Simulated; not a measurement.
# Zr2C: properties of a relaxed candidate

The task, for Zr2C: see whether it has a gap, which orbitals make up the states near it and how charge is shared, tighten the relaxation, compute its phonons and get its elastic tensor.

Method: DFT PBE, scalar-relativistic, plane waves, PAW.

2 further runs of the same task are left out: 1 that didn't finish, 1 set aside as unsound or not needed.

**1. Starting point**

The structure is trigonal, space group R-3m (No. 166). Conventional cell: a = 3.335 Å, b = 3.335 Å, c = 16.149 Å, α = 90.00°, β = 90.00°, γ = 120.00°. Zr (site symmetry 3m) is surrounded by 3 C at 2.30 Å. C (site symmetry -3m) has 6 Zr at 2.30 Å as nearest neighbours.

Coordinates:

```cif
data_structure
_symmetry_space_group_name_H-M 'R-3m:H'
_symmetry_Int_Tables_number 166
_cell_length_a 3.3355
_cell_length_b 3.3355
_cell_length_c 16.1486
_cell_angle_alpha 90.000
_cell_angle_beta 90.000
_cell_angle_gamma 120.000
_cell_volume 155.59
loop_
_atom_site_label
_atom_site_type_symbol
_atom_site_symmetry_multiplicity
_atom_site_Wyckoff_symbol
_atom_site_fract_x
_atom_site_fract_y
_atom_site_fract_z
_atom_site_occupancy
Zr1 Zr 6 c 0.33333 0.66667 0.92224 1
C1 C 3 a 0.00000 0.00000 0.00000 1
```

The cell was relaxed beforehand at this level, from a database cell with other species swapped in; it is a trial structure. At a tolerance of 0.05 Å it has space group R-3m (No. 166); it has 17.29 Å³/atom, an uncorrected energy of -0.64 eV/atom over the elements.

**2. Bands, states and charges**

input.yaml reads:

```yaml
crystal:
  lattice:
    - [1.6677325161, 0.9628658171, 5.3828691579]
    - [-1.6677325161, 0.9628658171, 5.3828691579]
    - [0.0, -1.9257316342, 5.3828691579]
  atoms:
    - { symbol: Zr, position: [0.2555692675, 0.2555692675, 0.2555692675] }
    - { symbol: Zr, position: [0.7444307325, 0.7444307325, 0.7444307325] }
    - { symbol: C, position: [0.0, 0.0, 0.0] }
basis:
  ecutwfc: 420
kpoints:
  mp_grid: { grid: [18, 18, 18] }
  band_path:
    path:
      - [[0.0, 0.0, 0.0], [0.5, 0.5, 0.5], [0.81200226, 0.18799774, 0.5]]
      - [[0.5, -0.18799774, 0.18799774], [0.5, 0.0, 0.0], [0.0, 0.0, 0.0], [0.34399887, -0.34399887, 0.0]]
      - [[0.65600113, 0.0, 0.34399887], [0.5, 0.0, 0.5], [0.0, 0.0, 0.0]]
    npoints: 14
hamiltonian:
  xc: pbe
scf:
  occupations: { method: gaussian, width: 0.1 }
  n_extra_bands: 7
output:
  forces: true
  stress: true
  eigenvalues: true
  populations: true
  dos: { projected: true, de: 0.02, nscf_kmesh: { grid: [22, 22, 22] } }
  bader: true
```

Run with:

```
$ dft run input.yaml --threads 1 --pin off --max-ram 2048MiB --backend cpu --events-out ev --progress --plain --runs-dir out
```

Log:

```text
Warning: RAYON_NUM_THREADS=1 ignored (pool sized by the plan → 1); use --threads N
basis.fft_grid_basis auto: the FFT boxes are laid along the combinations [[1, 0, -1], [0, 1, -1], [0, 0, 1]] of the cell's own vectors, 3.335, 3.335 and 5.717 Å long. The dense box has 24×24×40 points. Along the cell's own vectors, as sized, it would have 40×40×40, 2.78 times as many. Of the 12 symmetry operations that the crystal satisfies within crystal.symmetry.tolerance (time reversal apart; of a slab, those that keep its plane) the dense box along the cell's own vectors carries 12, and the one as laid loses 8 of those. basis.fft_grid_basis: typed keeps the cell's own vectors: state it where this run's energies or levels are differenced outside the engine with another run's, or held beside a run that keeps those vectors.
scf.n_extra_bands = 7 over 14 filled bands (N_el = 28.0): the run solves 21 bands
Engine: dft, x86_64-unknown-linux-gnu
Pseudopotentials: kind: paw
Pseudopotential: Zr, paw, valence charge 12, recommended cutoff 420 eV (normal), Zr.paw
Pseudopotential: C, paw, valence charge 4, recommended cutoff 420 eV (normal), C.paw
Functional definition: PBE
  parameter kappa = 0.804
  parameter beta = 0.06672455060314922
  exchange = pbe_x(kappa = kappa, mu = beta*pi^2/3)
  correlation = pbe_c(beta = beta)
Crystal: 3 atoms, lattice volume = 51.863 Å³
Basis set: ecut = 420 eV, 1031 PW (Γ), FFT grids on a1−a3, a2−a3, a3, exchange–correlation on 48×48×80 points (8 copies of the dense FFT grid, shifted against one another)
Bands: 21, of which v1, the nominal top of the filled ones, is band 14 counted from 1 (13 counted from 0)
Symmetry: 12 space group operations
Space group: R-3m (ITA 166), of the structure as read, at distance tolerance 3.7e-5 Å
k-points: 580 of 5832
Non-local potential: Zr, projectors of the file, l = 0: 3, l = 1: 2, l = 2: 2, l = 3: 2
Non-local potential: C, projectors of the file, l = 0: 2, l = 1: 2, l = 2: 1
PAW form: soft (Blöchl's): semilocal exchange-correlation on the pseudo side does not see the compensation charge
PAW one-centre angular grid: Zr, 590 points (default); XC on 64 Gauss nodes
PAW one-centre angular grid: C, 110 points (default); XC on 64 Gauss nodes
Initial density: superposition of atomic densities (neutral atoms: chi_scale 0, normalization atom), corrected by the library's trained network
Initial wavefunctions: pseudopotential atomic-orbital guess
Functional: x = pbe(κ = 0.804, μ = 0.2195149727645171), c = pbe(β = 0.06672455060314922)
SCF iter   1: F=—  HF=-8620.545785 eV  |F-HF|=—  |Δ(HF+E_count)|=         —  Δρ=6.40e-3  dr2=2.97e-2  ethr=1.77e-3  ⟨swp⟩=5.0  Hψ=47777  notcnv=0
preconditioner: auto → Kerker (q_TF=auto, 2.462 Å⁻¹)  [metal: Δε(μ)=0.002 eV  Ē_g=6.919 eV  σ=0.100 eV  W_gap=0.01  n_scr=16 (ndim 8)  ℏωp=17.9 eV  f_vac=0.000  D(μ)=1.56/eV (n_scr^D=14)]
SCF iter   2: F=—  HF=-8620.540478 eV  |F-HF|=—  |Δ(HF+E_count)|=   5.31e-3  Δρ=3.84e-3  dr2=1.33e-2  ethr=1.06e-4  ⟨swp⟩=1.0  Hψ=16820  notcnv=0
SCF iter   3: F=—  HF=-8620.537323 eV  |F-HF|=—  |Δ(HF+E_count)|=   3.15e-3  Δρ=7.23e-4  dr2=4.80e-4  ethr=4.76e-5  ⟨swp⟩=2.2  Hψ=13643  notcnv=0
SCF iter   4: F=—  HF=-8620.537246 eV  |F-HF|=—  |Δ(HF+E_count)|=   7.73e-5  Δρ=2.79e-4  dr2=3.69e-5  ethr=1.71e-6  ⟨swp⟩=2.0  Hψ=14346  notcnv=0
SCF iter   5: F=—  HF=-8620.537237 eV  |F-HF|=—  |Δ(HF+E_count)|=   8.57e-6  Δρ=6.42e-5  dr2=3.47e-6  ethr=1.32e-7  ⟨swp⟩=2.0  Hψ=13846  notcnv=0
SCF iter   6: F=—  HF=-8620.537237 eV  |F-HF|=—  |Δ(HF+E_count)|=   1.34e-7  Δρ=2.06e-5  dr2=2.29e-7  ethr=1.24e-8  ⟨swp⟩=2.6  Hψ=14951  notcnv=0
SCF iter   7: F=-8620.537237 eV  HF=-8620.537237 eV  |F-HF|=4.81e-9  |Δ(HF+E_count)|=   1.80e-9  Δρ=3.23e-6  dr2=1.02e-8  ethr=3.57e-10  ⟨swp⟩=7.6  Hψ=47885  notcnv=0
SCF 1 converged in 7 iterations: F = -8620.537237 eV  dr2 = 1.02e-8
NSCF: frozen V_eff on 101 k-points
NSCF: frozen V_eff on 1024 k-points
SCF converged after 7 iterations
Free energy (F): -8620.537237 eV
Harris-Foulkes:  -8620.537237 eV  (|F-HF|=4.81e-9)
Internal energy: -8620.529117 eV  (E = F + TS)
E sigma→0 (E₀):  -8620.533177 eV
Entropy (-TS):   -0.008120 eV (-2.707 meV/atom)
Fermi energy:    13.663396 eV
--- Per-component energies (eV) ---
  E_band       = -173.419796
  E_kinetic    = 755.141908
  E_local      = -1409.908554  (includes V_loc(G=0)·N_el)
  E_nonlocal   = 184.471312
  E_hartree    = 453.000252
  E_xc         = -372.735451
  E_vxc        = -443.219064  (∫ρ·V_xc dr)
  E_paw        = -6006.089928  (= ΣΔE_a)
  E_vpaw       = -165.904554  (= ΣTr[D̂ρ^β])
  E_aug_tail   = 0.000058  (compensation charges beyond the density's cutoff)
  E_ewald      = -2224.408714
  E_smearing   = -0.008120  (= −TS)
  E_closure    = 0.000000  (closes the sum)
  Σ components = -8620.537237   (vs F -8620.537237, Δ=0.00e0)
--- Forces (eV/Å), atoms counted from 1 ---
  atom   1  Zr     0.00000000     0.00000000     0.00119649
  atom   2  Zr     0.00000000     0.00000000    -0.00119649
  atom   3  C     -0.00000000    -0.00000000    -0.00000000
  max |Σ_I F_I| component: 3.16e-30 eV/Å
--- Stress (GPa, compression-positive) ---
       -0.004625       0.000000       0.000000
       -0.000000      -0.004625       0.000000
        0.000000       0.000000      -0.009099
  P = ⅓ Tr σ = -0.0061 GPa (-0.061 kbar)
--- Band table (eV; the first three rows and the last of 580) ---
  k-point 0: bands = ["-34.9050", "-34.7881", "-13.4381", "-12.6733", "-12.6733", "-12.5956", "-12.5716", "-12.5716", "3.1129", "8.9237", "10.9581", "10.9581", "11.6052", "14.4387", "14.4387", "14.7851", "16.4784", "16.4784", "17.6024", "17.7580", "17.7580"]
  k-point 1: bands = ["-34.9023", "-34.7871", "-13.4301", "-12.6926", "-12.6778", "-12.5974", "-12.5895", "-12.5751", "3.1483", "8.9906", "10.7132", "10.9771", "11.8339", "14.3468", "14.4848", "14.8163", "16.1526", "16.4713", "17.6533", "17.7848", "17.9214"]
  k-point 2: bands = ["-34.8944", "-34.7844", "-13.4069", "-12.7460", "-12.6907", "-12.6409", "-12.6046", "-12.5855", "3.2470", "9.1835", "10.3363", "11.0281", "12.1467", "14.0944", "14.6190", "14.9161", "15.5847", "16.4845", "17.5045", "17.8284", "18.4119"]
  k-point 579: bands = ["-34.8777", "-34.8160", "-13.2086", "-12.8489", "-12.6457", "-12.6457", "-12.5998", "-12.5998", "3.3452", "8.4941", "11.0776", "11.0776", "12.5611", "13.6792", "14.8047", "14.8047", "16.2682", "16.2682", "16.5660", "16.5660", "17.6217"]
--- Löwdin populations: 3 sites ---
  site symbol       q [e]
     0     Zr     11.5550
     1     Zr     11.5550
     2      C      4.7260
  spilling = 0.005856 (of n_electrons = 28.000000)
--- Bader charges: 3 sites ---
  site symbol  charge [e]  shift [e]
     0     Zr      1.0824     0.0007
     1     Zr      1.0824     0.0007
     2      C     -2.1648     0.0014
  estimated error of the sums over rays = 4.7e-4 e
```

Run time: 51 s. Hardware: 1 thread of Intel Xeon 6975P-C (Granite Rapids), shared host; peak memory 1 GiB.

By site:

```tsv
atom	Löwdin electrons	Bader charge (e)	Bader volume (Å³)
Zr1	11.55	+1.08	18.6
Zr2	11.55	+1.08	18.6
C3	4.73	-2.16	14.7
```

The Löwdin counts miss 0.16 of the 28 electrons, which the atomic orbitals do not span, so they are no charges.

From bands.tsv, the levels nearest the Fermi level at the path's corners, in eV from the Fermi level:

| point | band 11 | band 12 | band 13 | band 14 | band 15 | band 16 | band 17 | band 18 |
| --- | --- | --- | --- | --- | --- | --- | --- | --- |
| Γ | -2.71 | -2.71 | -2.06 | 0.78 | 0.78 | 1.12 | 2.81 | 2.81 |
| T | -2.59 | -2.59 | -1.10 | 0.02 | 1.14 | 1.14 | 2.60 | 2.60 |
| H2 | -3.57 | -2.56 | -0.81 | -0.54 | 0.49 | 1.41 | 2.65 | 3.72 |
| H0 | -3.57 | -2.56 | -0.81 | -0.54 | 0.49 | 1.41 | 2.65 | 3.72 |
| L | -2.87 | -2.43 | -1.44 | -0.80 | 0.21 | 2.60 | 2.81 | 4.25 |
| Γ | -2.71 | -2.71 | -2.06 | 0.78 | 0.78 | 1.12 | 2.81 | 2.81 |
| S0 | -3.57 | -2.53 | -0.92 | -0.43 | 0.49 | 1.28 | 2.72 | 3.87 |
| S2 | -3.57 | -2.53 | -0.92 | -0.43 | 0.49 | 1.28 | 2.72 | 3.87 |
| F | -2.63 | -2.61 | -1.95 | -0.64 | 1.08 | 3.45 | 3.63 | 4.38 |
| Γ | -2.71 | -2.71 | -2.06 | 0.78 | 0.78 | 1.12 | 2.81 | 2.81 |

States per cell in windows of 1 eV, from dos.tsv and pdos.tsv (zero at the Fermi level):

```
from  to  total  Zr 5s  Zr 4d  C 2p
  -8  -7   0.00   0.00   0.00  0.00
  -7  -6   0.00   0.00   0.00  0.00
  -6  -5   0.01   0.01   0.00  0.00
  -5  -4   1.30   0.24   0.47  0.52
  -4  -3   1.94   0.19   0.75  0.91
  -3  -2   2.74   0.03   1.15  1.49
  -2  -1   1.74   0.28   1.21  0.14
  -1   0   2.23   0.17   1.79  0.12
   0   1   2.08   0.09   1.75  0.13
   1   2   1.68   0.03   1.53  0.07
   2   3   1.93   0.03   1.69  0.14
```

The solved bands begin to run out at 3.9 eV, so nothing above is shown.

A further 18 or so states lie below the table's range.

(Part 1 of 3 ends here.)
